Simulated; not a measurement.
# Sr3ReC2: one candidate of a structure search, part 2 of 2

The task: take a trial cell of Sr3ReC2 to zero force and stress.

DFT PBE, scalar-relativistic, plane waves, PAW.

## (4) Spin check on a coarse mesh

Contents of input.yaml:

```yaml
crystal:
  lattice:
    - [4.7122658352, 0.0, 0.0]
    - [0.0, 4.7122658352, 0.0]
    - [0.0, 0.0, 5.5166366563]
  atoms:
    - { symbol: Sr, position: [0.0, 0.5, 0.0] }
    - { symbol: Sr, position: [0.5, 0.0, 0.0] }
    - { symbol: Sr, position: [0.0, 0.0, 0.5] }
    - { symbol: Re, position: [0.5, 0.5, 0.5], spin: 1.0 }
    - { symbol: C, position: [0.0, 0.5, 0.5] }
    - { symbol: C, position: [0.5, 0.0, 0.5] }
basis:
  ecutwfc: 420
kpoints:
  mp_grid: { grid: [4, 4, 4] }
hamiltonian:
  xc: pbe
scf:
  occupations: { method: gaussian, width: 0.1 }
  lower_state_search: "off"
output:
  forces: true
  stress: true
  eigenvalues: true
  populations: true
magnetization:
  spin_polarized: true
```

Launch:

```
dft run input.yaml --threads 1 --pin off --max-ram 2560MiB --backend cpu --events-out ev --progress --plain --runs-dir out
```

Standard output, shortened:

```text
[...]
SCF converged after 21 iterations
Magnetization: 0.0000 μB (26.5000 up, 26.5000 down)
Absolute magnetization: 0.0000 μB (∫|ρ↑−ρ↓|, with the PAW one-centre terms)
Spin contamination: 0.0000 ħ² per cell (⟨S²⟩ above its minimum at these occupations)
Per-site moments (μB) at R_I (Å): [(1.5655982207775028e-6, 1.137806310361875), (1.5655982209996253e-6, 1.137806310361875), (-4.483657694018832e-9, 0.97190482851), (-7.559874223745069e-7, 0.97190482851), (-5.083981872684481e-7, 0.97190482851), (-5.083981871762229e-7, 0.97190482851)]
Free energy (F): -21997.449872 eV
[...]
E sigma→0 (E₀):  -21997.441210 eV
Entropy (-TS):   -0.017323 eV (-2.887 meV/atom)
Fermi energy:    10.898659 eV
[...]
--- Forces (eV/Å), atoms counted from 1 ---
  atom   1  Sr     0.00000000     0.00000000     0.00000000
  atom   2  Sr     0.00000000    -0.00000000     0.00000000
  atom   3  Sr    -0.00000000    -0.00000000     0.00000000
  atom   4  Re     0.00000000     0.00000000     0.00000000
  atom   5  C      0.00000000     0.00000000     0.00000000
  atom   6  C      0.00000000     0.00000000     0.00000000
[...]
--- Stress (GPa, compression-positive) ---
        0.008975       0.000000       0.000000
        0.000000       0.008975       0.000000
        0.000000       0.000000       0.059015
  P = ⅓ Tr σ = 0.0257 GPa (0.257 kbar)
--- Band table (eV; the first three rows and the last of 36) ---
[...]
--- Löwdin populations: 6 sites ---
  site symbol       q [e]    m [muB]
     0     Sr      8.6451     0.0000
     1     Sr      8.6451     0.0000
     2     Sr      8.4133    -0.0000
     3     Re     14.9190    -0.0000
     4      C      5.3432    -0.0000
     5      C      5.3432    -0.0000
  spilling = 0.031907 (of n_electrons = 53.000000)
```

Wall time 47 s (1 thread of Intel Xeon at 2.50GHz (Skylake/Cascade Lake), shared host); peak memory 0.45 GiB.

By site:

```tsv
atom	Löwdin electrons
Sr1	8.65
Sr2	8.65
Sr3	8.41
Re4	14.92
C5	5.34
C6	5.34
```

The Löwdin counts miss 1.69 of the 53 electrons, which the atomic orbitals do not span, so they are no charges.

The same cell is solved with trial moments on Re. The largest site moment that stays is 0.00 μB and the cell's total 0.00 μB. The workflow keeps spin only above 0.25 μB on a site, so the next run goes without spin.

## (5) Relaxation on the finer mesh

The end of the coarse run is made exact in the group found at a tolerance of 0.06 Å and reduced to its primitive cell.

Contents of input.yaml:

```yaml
crystal:
  lattice:
    - [4.7122658352, 0.0, 0.0]
    - [0.0, 4.7122658352, 0.0]
    - [0.0, 0.0, 5.5166366563]
  atoms:
    - { symbol: Sr, position: [0.0, 0.5, 0.0] }
    - { symbol: Sr, position: [0.5, 0.0, 0.0] }
    - { symbol: Sr, position: [0.0, 0.0, 0.5] }
    - { symbol: Re, position: [0.5, 0.5, 0.5] }
    - { symbol: C, position: [0.0, 0.5, 0.5] }
    - { symbol: C, position: [0.5, 0.0, 0.5] }
basis:
  ecutwfc: 420
kpoints:
  mp_grid: { grid: [8, 8, 8] }
hamiltonian:
  xc: pbe
scf:
  occupations: { method: gaussian, width: 0.1 }
output:
  forces: true
  stress: true
  eigenvalues: true
relax:
  adjacent_minimum: "off"
  f_tol: 0.01
  max_steps: 80
  cell: { stress_tol: 0.05 }
```

Launch:

```
dft run input.yaml --threads 1 --pin off --max-ram 2560MiB --backend cpu --events-out ev --progress --plain --runs-dir out
```

Standard output, shortened:

```text
Warning: RAYON_NUM_THREADS=1 ignored (pool sized by the plan → 1); use --threads N
[...]
Pseudopotentials: kind: paw
Pseudopotential: Sr, paw, valence charge 10, recommended cutoff 420 eV (normal), Sr.paw
Pseudopotential: Re, paw, valence charge 15, recommended cutoff 420 eV (normal), Re.paw
Pseudopotential: C, paw, valence charge 4, recommended cutoff 420 eV (normal), C.paw
Functional definition: PBE
[...]
Crystal: 6 atoms, lattice volume = 122.499 Å³
Basis set: ecut = 420 eV, 2403 PW (Γ), exchange–correlation on 64×64×80 points (8 copies of the dense FFT grid, shifted against one another)
Bands: 33, of which v1, the nominal top of the filled ones, is band 27 counted from 1 (26 counted from 0)
Symmetry: 16 space group operations
Space group: P4/mmm (ITA 123), of the structure as read, at distance tolerance 5.0e-5 Å
k-points: 75 of 512
[...]
        0.005260      -0.000000      -0.000000
       -0.000000       0.005260      -0.000000
       -0.000000      -0.000000      -0.000294
  P = ⅓ Tr σ = 0.0034 GPa (0.034 kbar)
--- Band table (eV; the first three rows and the last of 75) ---
[...]
--- Relaxed structure (3 steps of the walk, 3 accepted, 1 SCFs on fresh bases) ---
  F+E_penalty+E_count = -21997.45928789 eV   max|allowed force component| = 4.809e-29 eV/Å   (the final SCF, on the basis selected at the relaxed cell)
  cell:  # Å, volume = 122.4862 Å³
    - [4.704731854741663, -6.852623752277292e-35, 0.0]
    - [-6.852623752277292e-35, 4.704731854741663, 0.0]
    - [0.0, 0.0, 5.5337249096853505]
  atoms:
    - { symbol: Sr, position: [1.1574673370658683e-35, 0.5, 0.0] }
    - { symbol: Sr, position: [0.5, -1.696288338803428e-36, 0.0] }
    - { symbol: Sr, position: [-2.5384456081858355e-35, -6.725284355020649e-36, 0.5000000000000001] }
    - { symbol: Re, position: [0.5, 0.5, 0.5000000000000001] }
    - { symbol: C, position: [1.5765503384173035e-35, 0.5, 0.5000000000000001] }
    - { symbol: C, position: [0.5, 3.4125330110045435e-36, 0.5000000000000001] }
```

Run time: 2.2 min. Hardware: 1 thread of Intel Xeon at 2.50GHz (Skylake/Cascade Lake), shared host; peak memory 0.55 GiB.

Step by step:

```csv
step,energy from step 1 (eV/cell),largest force component (eV/Å),pressure (GPa),volume (Å³)
1,0.0000,0.0000,-0.07,122.50
2,-0.0002,0.0000,-0.13,122.79
3,-0.0009,0.0000,0.00,122.49
4,-0.0009,0.0000,0.00,122.49
```

Step 1 is the start. Step 4 repeats the geometry before it on a plane-wave basis chosen anew for that cell, so its energy need not be comparable with the rows above.

|  | before | after | change |
| --- | --- | --- | --- |
| a (Å) | 4.712 | 4.705 | -0.2 % |
| b (Å) | 4.712 | 4.705 | -0.2 % |
| c (Å) | 5.517 | 5.534 | +0.3 % |
| volume (Å³/atom) | 20.42 | 20.41 | 0.0 % |
| shortest distance (Å) | 2.356 | 2.352 | -0.2 % |
| space group (0.01 Å) | P4/mmm | P4/mmm | same |

The run keeps the 16 symmetry operations of the start, so it could not have lowered the symmetry.

## (6) Variant: hubbard.sites [{species: Re, l: d, u_eff: 5.0}], hubbard.double_counting amf

Edit input.yaml of step 5 so:

```diff
@@ -2,5 +2,5 @@
   lattice:
-    - [4.7122658352, 0.0, 0.0]
-    - [0.0, 4.7122658352, 0.0]
-    - [0.0, 0.0, 5.5166366563]
+    - [4.7047318547, 0.0, 0.0]
+    - [0.0, 4.7047318547, 0.0]
+    - [0.0, 0.0, 5.5337249097]
   atoms:
@@ -18,2 +18,3 @@
   xc: pbe
+  hubbard: { sites: [{ species: Re, l: d, u_eff: 5.0 }], double_counting: amf }
 scf:
@@ -22,8 +23,3 @@
   forces: true
+  eigenvalues: true
   stress: true
-  eigenvalues: true
-relax:
-  adjacent_minimum: "off"
-  f_tol: 0.01
-  max_steps: 80
-  cell: { stress_tol: 0.05 }
```

Launch:

```
dft run input.yaml --threads 1 --pin off --max-ram 2560MiB --backend cpu --events-out ev --progress --plain --runs-dir out
```

Standard output, shortened:

```text
Warning: RAYON_NUM_THREADS=1 ignored (pool sized by the plan → 1); use --threads N
Sr: projections on atomic orbitals take those of the free atom [Ar 3d10] 4s2 4p6 5s2, of charge +0.00 (hamiltonian.pseudopotentials.projection_atoms); the dataset's partial waves leave at most 2.8e-6 of an orbital's norm unspanned inside its sphere
Re: projections on atomic orbitals take those of the free atom [Kr 4d10 4f14] 5s2 5p6 5d5 6s2, of charge +0.00 (hamiltonian.pseudopotentials.projection_atoms); the dataset's partial waves leave at most 7.1e-5 of an orbital's norm unspanned inside its sphere
C: projections on atomic orbitals take those of the free atom [He] 2s2 2p2, of charge +0.00 (hamiltonian.pseudopotentials.projection_atoms); the dataset's partial waves leave at most 3.7e-9 of an orbital's norm unspanned inside its sphere
[...]
Pseudopotentials: kind: paw
[...]
SCF converged after 11 iterations
Free energy (F): -21997.701018 eV
[...]
E sigma→0 (E₀):  -21997.692152 eV
Entropy (-TS):   -0.017732 eV (-2.955 meV/atom)
Fermi energy:    10.990914 eV
[...]
DFT+U double counting: amf (around mean field; hamiltonian.hubbard.double_counting)
--- Forces (eV/Å), atoms counted from 1 ---
  atom   1  Sr     0.00000000    -0.00000000     0.00000000
  atom   2  Sr    -0.00000000    -0.00000000     0.00000000
  atom   3  Sr    -0.00000000     0.00000000     0.00000000
  atom   4  Re    -0.00000000    -0.00000000     0.00000000
  atom   5  C      0.00000000     0.00000000     0.00000000
  atom   6  C     -0.00000000     0.00000000     0.00000000
[...]
--- Stress (GPa, compression-positive) ---
        0.538527       0.000000       0.000000
        0.000000       0.538527       0.000000
        0.000000       0.000000      -0.393726
  P = ⅓ Tr σ = 0.2278 GPa (2.278 kbar)
--- Band table (eV; the first three rows and the last of 75) ---
[...]
Occupation matrices written to <dir>
```

Wall time 53 s (1 thread of Intel Xeon at 2.50GHz (Skylake/Cascade Lake), shared host); peak memory 0.7 GiB.

```tsv
run	ending	energy change	pressure (GPa)	gap (eV)	force (eV/Å)	cycles	time
step 5	converged	0	0.0	0.00	0.00	-	2.2 min
variant	converged	-40.3 meV/atom (U changed: no physical gain or loss)	0.2	0.00	0.00	11	53 s
```

Changing the Hubbard U moves the energy by -40.3 meV/atom. The U term adds an energy of its own, so the shift says nothing about which run is better.

## (7) Results

The summary covers parts 1 to 2.

```
                              quantity                                                                      value
symmetry at the end (tolerance 0.05 Å)                                               space group P4/mmm (No. 123)
                     conventional cell  a = 4.705 Å, b = 4.705 Å, c = 5.534 Å, α = 90.00°, β = 90.00°, γ = 90.00°
                                volume                                                              20.41 Å³/atom
              energy over the elements                                                              +0.86 eV/atom
                       gap on the mesh                                                               none (metal)
```

In words: The symmetry goes from space group P4mm (No. 99) to space group P4/mmm (No. 123), at nearly the size of the first guess. With a positive formation energy it can't be a ground state. No finished test with a distortion of lower symmetry is shown, so the end may be a saddle point. The runs treat Re without spin-orbit coupling. Other magnetic orders were not searched.
